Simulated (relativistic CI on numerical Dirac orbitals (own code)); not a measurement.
**Bk³⁺: one ion under different settings**

Aim: see what numerical and physical settings do to the SCF, the total energy and the lowest levels of Bk³⁺.

The numbers are computed with relativistic CI on numerical Dirac orbitals (own code) version 3 (Dirac-Coulomb-Breit CI, KLI orbitals optimised for each configuration, model QED (radiative potential, 1s self-energy scaled to tabulated hydrogen-like ionisation energies), numerical settings as typed), except any that are marked as measured or tabulated.

## (1) The system

* ion: Bk³⁺ (Bk IV)
* nuclear charge: 97
* electrons: 94
* isotope: A = 247

## (2) Usual settings

Input settings:

```ini
atom Bk  Z=97  charge=3  electrons=94
nucleus A=247  rms_radius_fm=5.8153
hamiltonian dirac-coulomb  breit=on  qed=on  c_scale=1
orbitals kli  potential=per-configuration
slater_scale 1
correlation none
mixing on
grid step=0.0125 r_max=64.9
scf mixing=0.4 start=green max_iterations=150 tolerance=2e-08 node_fill=0.05
configurations
  [Rn] 5f8
end
```

Run with:

```
python run_levels.py task.json out
```

One command runs all members of the session, one after another, from task.json.

From the run's result record (rounded, not every field):

```text
status: converged
levels [i, E_cm, J2, conf, term, w_term, w_jj]:
  - [0, 0, 12, "5f8", "7F", 0.8087, 0.3975]
  - [1, 4520.2107, 10, "5f8", "7F", 0.8676, 0.4135]
  - [2, 5075.5363, 8, "5f8", "7F", 0.6603, 0.3182]
  - [3, 7523.7339, 6, "5f8", "7F", 0.7746, 0.4342]
  - [4, 8409.8654, 4, "5f8", "7F", 0.7426, 0.4529]
  - [5, 9536.6217, 2, "5f8", "7F", 0.7884, 0.3636]
  - [6, 9882.0618, 0, "5f8", "7F", 0.7835, 0.4997]
  - [7, 17481.302, 8, "5f8", "5D", 0.5408, 0.3864]
  - [8, 19650.328, 12, "5f8", "3H", 0.2089, 0.6166]
  - [9, 22913.894, 20, "5f8", "5L", 0.742, 0.6257]
  - [10, 23693.707, 8, "5f8", "5G", 0.2954, 0.3655]
  - [11, 24603.011, 10, "5f8", "5G", 0.338, 0.6183]
  - [12, 24636.96, 14, "5f8", "5L", 0.3018, 0.8114]
  - [13, 25349.71, 4, "5f8", "3P", 0.4448, 0.3744]
  - "... 16 more rows left out ..."
total_energy [Ha]: -32104.193806
n_levels_all: 295
overlap: 1.8871e-11
scf_iterations: [13]
orbital_energies [Ha]: {"1s": -4836.26, "2s": -922.648, "2p1/2": -892.287, "2p3/2": -709.158, "3s": -237.788, "3p1/2": -223.707, "3p3/2": -180.943, "3d3/2": -158.698, "3d5/2": -150.297, "4s": -63.4953, "4p1/2": -56.9937, "4p3/2": -45.5387, "4d3/2": -35.2338, "4d5/2": -33.1647, "4f5/2": -19.6039, "4f7/2": -19.0417, "5s": -15.3314, "5p1/2": -12.705, "5p3/2": -9.85322, "5d3/2": -6.00111, "5d5/2": -5.5775, "6s": -3.26221, "6p1/2": -2.47437, "6p3/2": -1.99706, "5f5/2": -1.44654, "5f7/2": -1.38993}
configurations [conf, odd, states, E_av_Ha, breit_Ha, qed_Ha]:
  - ["5f8", 0, 3003, -32182.11008, 45.69, 32.53]
scf_steps of the first configuration [iteration, E_Ha, residual, outer_eigenvalue_Ha]:
  - [1, -32113.70428, 3.5, -3.672]
  - [2, -32176.24511, 1.23, -2.32]
  - [3, -32181.4256, 0.405, -2.012]
  - [4, -32182.01465, 0.153, -2.069]
  - [5, -32182.10792, 0.0377, -2.013]
  - [6, -32182.10696, 0.0106, -1.991]
  - [7, -32182.11062, 0.00312, -1.997]
  - [8, -32182.11018, 0.000468, -1.997]
  - [9, -32182.11012, 0.000199, -1.997]
  - [10, -32182.11008, 5.67e-06, -1.997]
  - [11, -32182.11008, 1.05e-07, -1.997]
  - [12, -32182.11008, 4.85e-08, -1.997]
  - [13, -32182.11008, 1.92e-09, -1.997]
```

Wall time 0.33 s (1 thread of Neoverse-N1, shared host).

## (3) Start potential thomas-fermi, tolerance 1e-06, node fill 0.2

The settings differ from step 2 so:

```diff
@@ -8,3 +8,3 @@
 grid step=0.0125 r_max=64.9
-scf mixing=0.4 start=green max_iterations=150 tolerance=2e-08 node_fill=0.05
+scf mixing=0.4 start=thomas-fermi max_iterations=150 tolerance=1e-06 node_fill=0.2
 configurations
```

From the record:

```text
status: converged
levels [i, E_cm, J2, conf, term, w_term]:
  - [0, 0, 12, "5f8", "7F", 0.79]
  - [1, 4806.009, 10, "5f8", "7F", 0.855]
  - [2, 5107.0307, 8, "5f8", "7F", 0.6183]
  - [3, 7833.2692, 6, "5f8", "7F", 0.7548]
  - [4, 8674.3143, 4, "5f8", "7F", 0.7136]
  - [5, 9936.8847, 2, "5f8", "7F", 0.7709]
  - [6, 10277.877, 0, "5f8", "7F", 0.7636]
  - [7, 17587.252, 8, "5f8", "5D", 0.4901]
  - "... 22 more rows left out ..."
total_energy [Ha]: -32104.209604
n_levels_all: 295
overlap: 1.8021e-11
scf_iterations: [11]
orbital_energies [Ha]: {"1s": -4834.18, "2s": -921.515, "2p1/2": -891.028, "2p3/2": -708.063, "3s": -237.254, "3p1/2": -223.134, "3p3/2": -180.436, "3d3/2": -158.141, "3d5/2": -149.765, "4s": -63.2531, "4p1/2": -56.7402, "4p3/2": -45.3122, "4d3/2": -35.0, "4d5/2": -32.94, "4f5/2": -19.3856, "4f7/2": -18.8278, "5s": -15.2394, "5p1/2": -12.6143, "5p3/2": -9.78269, "5d3/2": -5.93572, "5d5/2": -5.5157, "6s": -3.22191, "6p1/2": -2.43715, "6p3/2": -1.96555, "5f5/2": -1.40281, "5f7/2": -1.34734}
configurations [conf, odd, states, E_av_Ha, breit_Ha, qed_Ha]:
  - ["5f8", 0, 3003, -32182.06447, 45.64, 32.52]
scf_steps of the first configuration [iteration, E_Ha, residual, outer_eigenvalue_Ha]:
  - [1, -32157.9184, 2.08, -1.301]
  - [2, -32180.23507, 0.692, -2.496]
  - [3, -32181.89047, 0.324, -2.237]
  - [4, -32182.05908, 0.142, -2.084]
  - [5, -32182.06996, 0.0204, -1.99]
  - [6, -32182.06495, 0.00424, -1.97]
  - [7, -32182.06432, 0.000455, -1.966]
  - [8, -32182.06449, 6.08e-05, -1.966]
  - [9, -32182.06449, 6e-05, -1.966]
  - [10, -32182.06447, 2.39e-06, -1.966]
  - [11, -32182.06447, 5.05e-07, -1.966]
```

Wall time 0.31 s (1 thread of Neoverse-N1, shared host).

## (4) Nuclear radius 7.5599

Input settings:

```ini
atom Bk  Z=97  charge=3  electrons=94
nucleus A=247  rms_radius_fm=7.5599
hamiltonian dirac-coulomb  breit=on  qed=on  c_scale=1
orbitals kli  potential=per-configuration
slater_scale 1
correlation none
mixing on
grid step=0.0125 r_max=64.9
scf mixing=0.4 start=green max_iterations=150 tolerance=2e-08 node_fill=0.05
configurations
  [Rn] 5f8
end
```

From the record:

```text
status: converged
levels [i, E_cm, J2, conf, term, w_term]:
  - [0, 0, 12, "5f8", "7F", 0.8087]
  - [1, 4521.8486, 10, "5f8", "7F", 0.8675]
  - [2, 5076.5245, 8, "5f8", "7F", 0.6602]
  - [3, 7525.9728, 6, "5f8", "7F", 0.7745]
  - [4, 8412.1428, 4, "5f8", "7F", 0.7425]
  - [5, 9539.4959, 2, "5f8", "7F", 0.7883]
  - [6, 9884.9925, 0, "5f8", "7F", 0.7834]
  - [7, 17484.364, 8, "5f8", "5D", 0.5407]
  - "... 22 more rows left out ..."
total_energy [Ha]: -32091.398382
n_levels_all: 295
overlap: 1.888e-11
scf_iterations: [13]
orbital_energies [Ha]: {"1s": -4831.26, "2s": -921.761, "2p1/2": -892.21, "2p3/2": -709.187, "3s": -237.577, "3p1/2": -223.687, "3p3/2": -180.952, "3d3/2": -158.707, "3d5/2": -150.305, "4s": -63.4372, "4p1/2": -56.9887, "4p3/2": -45.5418, "4d3/2": -35.2365, "4d5/2": -33.1673, "4f5/2": -19.606, "4f7/2": -19.0437, "5s": -15.3161, "5p1/2": -12.7039, "5p3/2": -9.85414, "5d3/2": -6.00183, "5d5/2": -5.57817, "6s": -3.25911, "6p1/2": -2.47424, "6p3/2": -1.99728, "5f5/2": -1.44688, "5f7/2": -1.39025}
configurations [conf, odd, states, E_av_Ha, breit_Ha, qed_Ha]:
  - ["5f8", 0, 3003, -32169.01127, 45.64, 32.28]
scf_steps of the first configuration [iteration, E_Ha, residual, outer_eigenvalue_Ha]:
  - [1, -32100.66116, 3.5, -3.672]
  - [2, -32163.15395, 1.23, -2.32]
  - [3, -32168.32807, 0.404, -2.012]
  - [4, -32168.91611, 0.152, -2.069]
  - [5, -32169.00914, 0.0376, -2.013]
  - [6, -32169.00818, 0.0106, -1.991]
  - [7, -32169.01182, 0.00314, -1.998]
  - [8, -32169.01138, 0.000467, -1.997]
  - [9, -32169.01132, 0.000198, -1.997]
  - [10, -32169.01127, 5.67e-06, -1.997]
  - [11, -32169.01127, 1.02e-07, -1.997]
  - [12, -32169.01127, 4.73e-08, -1.997]
  - [13, -32169.01127, 1.89e-09, -1.997]
```

Wall time 0.33 s (1 thread of Neoverse-N1, shared host).

The changed nuclear radius is not that of the isotope named.

## (5) Potential mixing 0.9, tolerance 1e-10

Input settings:

```ini
atom Bk  Z=97  charge=3  electrons=94
nucleus A=247  rms_radius_fm=5.8153
hamiltonian dirac-coulomb  breit=on  qed=on  c_scale=1
orbitals kli  potential=per-configuration
slater_scale 1
correlation none
mixing on
grid step=0.0125 r_max=64.9
scf mixing=0.9 start=green max_iterations=150 tolerance=1e-10 node_fill=0.05
configurations
  [Rn] 5f8
end
```

From the record:

```text
status: converged
levels [i, E_cm, J2, conf, term, w_term]:
  - [0, 0, 12, "5f8", "7F", 0.8087]
  - [1, 4520.2106, 10, "5f8", "7F", 0.8676]
  - [2, 5075.5363, 8, "5f8", "7F", 0.6603]
  - [3, 7523.7339, 6, "5f8", "7F", 0.7746]
  - [4, 8409.8654, 4, "5f8", "7F", 0.7426]
  - [5, 9536.6217, 2, "5f8", "7F", 0.7884]
  - [6, 9882.0618, 0, "5f8", "7F", 0.7835]
  - [7, 17481.302, 8, "5f8", "5D", 0.5408]
  - "... 22 more rows left out ..."
total_energy [Ha]: -32104.193806
n_levels_all: 295
overlap: 1.88715e-11
scf_iterations: [14]
orbital_energies [Ha]: {"1s": -4836.26, "2s": -922.648, "2p1/2": -892.287, "2p3/2": -709.158, "3s": -237.788, "3p1/2": -223.707, "3p3/2": -180.943, "3d3/2": -158.698, "3d5/2": -150.297, "4s": -63.4953, "4p1/2": -56.9937, "4p3/2": -45.5387, "4d3/2": -35.2338, "4d5/2": -33.1647, "4f5/2": -19.6039, "4f7/2": -19.0417, "5s": -15.3314, "5p1/2": -12.705, "5p3/2": -9.85322, "5d3/2": -6.00111, "5d5/2": -5.5775, "6s": -3.26221, "6p1/2": -2.47437, "6p3/2": -1.99706, "5f5/2": -1.44654, "5f7/2": -1.38993}
configurations [conf, odd, states, E_av_Ha, breit_Ha, qed_Ha]:
  - ["5f8", 0, 3003, -32182.11008, 45.69, 32.53]
scf_steps of the first configuration [iteration, E_Ha, residual, outer_eigenvalue_Ha]:
  - [1, -32113.70428, 3.5, -3.672]
  - [2, -32115.07183, 5.11, -1.342]
  - [3, -32181.23055, 0.605, -2.825]
  - [4, -32181.84434, 0.374, -2.395]
  - [5, -32182.10196, 0.113, -2.13]
  - [6, -32182.11256, 0.0444, -2.04]
  - [7, -32182.1101, 0.00531, -2.006]
  - [8, -32182.11014, 0.00412, -2.004]
  - [9, -32182.11009, 0.000148, -1.997]
  - [10, -32182.11008, 4.34e-05, -1.997]
  - [11, -32182.11008, 1.71e-06, -1.997]
  - [12, -32182.11008, 1.36e-07, -1.997]
  - [13, -32182.11008, 2.75e-09, -1.997]
  - [14, -32182.11008, 1.61e-11, -1.997]
```

Wall time 0.34 s (1 thread of Neoverse-N1, shared host).

## (6) Start potential thomas-fermi, QED terms off, speed-of-light factor 0.8

Input settings:

```ini
atom Bk  Z=97  charge=3  electrons=94
nucleus A=247  rms_radius_fm=5.8153
hamiltonian dirac-coulomb  breit=on  qed=off  c_scale=0.8
orbitals kli  potential=per-configuration
slater_scale 1
correlation none
mixing on
grid step=0.0125 r_max=64.9
scf mixing=0.4 start=thomas-fermi max_iterations=150 tolerance=2e-08 node_fill=0.05
configurations
  [Rn] 5f8
end
```

From the record:

```text
status: converged
levels [i, E_cm, J2, conf, term, w_term]:
  - [0, 0, 12, "5f8", "7F", 0.6689]
  - [1, 4705.041, 8, "5f8", "7F", 0.3972]
  - [2, 6489.3689, 10, "5f8", "7F", 0.7752]
  - [3, 9422.5347, 6, "5f8", "7F", 0.6409]
  - [4, 9520.1066, 4, "5f8", "7F", 0.5218]
  - [5, 11947.847, 2, "5f8", "7F", 0.6666]
  - [6, 12088.302, 0, "5f8", "7F", 0.6315]
  - [7, 16796.242, 12, "5f8", "3H", 0.1916]
  - "... 22 more rows left out ..."
total_energy [Ha]: -35195.342141
n_levels_all: 295
overlap: 4.06845e-11
scf_iterations: [13]
orbital_energies [Ha]: {"1s": -5564.59, "2s": -1138.95, "2p1/2": -1108.38, "2p3/2": -710.029, "3s": -292.01, "3p1/2": -276.81, "3p3/2": -183.085, "3d3/2": -159.842, "3d5/2": -146.576, "4s": -78.4823, "4p1/2": -71.2254, "4p3/2": -46.0149, "4d3/2": -35.362, "4d5/2": -32.0835, "4f5/2": -18.5506, "4f7/2": -17.7182, "5s": -19.2647, "5p1/2": -16.2254, "5p3/2": -9.89665, "5d3/2": -5.95325, "5d5/2": -5.2907, "6s": -4.07659, "6p1/2": -3.09721, "6p3/2": -1.97309, "5f5/2": -1.28127, "5f7/2": -1.20522}
configurations [conf, odd, states, E_av_Ha, breit_Ha, qed_Ha]:
  - ["5f8", 0, 3003, -35279.15444, 84.12, 0]
scf_steps of the first configuration [iteration, E_Ha, residual, outer_eigenvalue_Ha]:
  - [1, -35250.11943, 1.92, -1.357]
  - [2, -35274.3856, 1.18, -2.421]
  - [3, -35277.97967, 0.68, -2.178]
  - [4, -35279.00061, 0.203, -2.029]
  - [5, -35279.15037, 0.0266, -1.994]
  - [6, -35279.15301, 0.00475, -1.977]
  - [7, -35279.15414, 0.00126, -1.974]
  - [8, -35279.15446, 0.000188, -1.973]
  - [9, -35279.15445, 1.85e-05, -1.973]
  - [10, -35279.15445, 2.33e-06, -1.973]
  - [11, -35279.15444, 1.14e-07, -1.973]
  - [12, -35279.15444, 1.03e-07, -1.973]
  - [13, -35279.15444, 1.7e-09, -1.973]
```

Run time: 0.29 s. Hardware: 1 thread of Neoverse-N1, shared host.

A changed speed of light describes a fictitious ion. 

## (7) The runs side by side

| setting | total energy less usual (Ha) | largest shift of a level among the lowest eight of both runs, same label and place (cm⁻¹) | SCF iterations | time | lowest level | kind of change |
| --- | --- | --- | --- | --- | --- | --- |
| usual | 0 | 0 | 13 | 0.33 s | 5f8 7F6 | - |
| start potential thomas-fermi, tolerance 1e-06, node fill 0.2 | -0.0158 | 400 | 11 | 0.31 s | 5f8 7F6 | numerical |
| nuclear radius 7.5599 | 12.8 | 3.06 | 13 | 0.33 s | 5f8 7F6 | unphysical constant |
| potential mixing 0.9, tolerance 1e-10 | 0 | 0 | 14 | 0.34 s | 5f8 7F6 | numerical |
| start potential thomas-fermi, QED terms off, speed-of-light factor 0.8 | -3.09e+03 | 2410 | 13 | 0.29 s | 5f8 7F6 | unphysical constant |

## (8) Outcome

| quantity | value |
| --- | --- |
| lowest level, usual settings | 5f8 7F6 |
| total energy | -32104.1938 Ha |
| first excitation | 4520.2 cm⁻¹ |

What this shows: Among the runs whose levels can be followed, they move most under «start potential thomas-fermi, QED terms off, speed-of-light factor 0.8» (unphysical constant), by up to 2410 cm⁻¹. No visible change in the result comes from «potential mixing 0.9, tolerance 1e-10». Only the listed configurations are in the model. Near neutrality, missing correlation can shift configurations against each other by thousands of cm⁻¹.
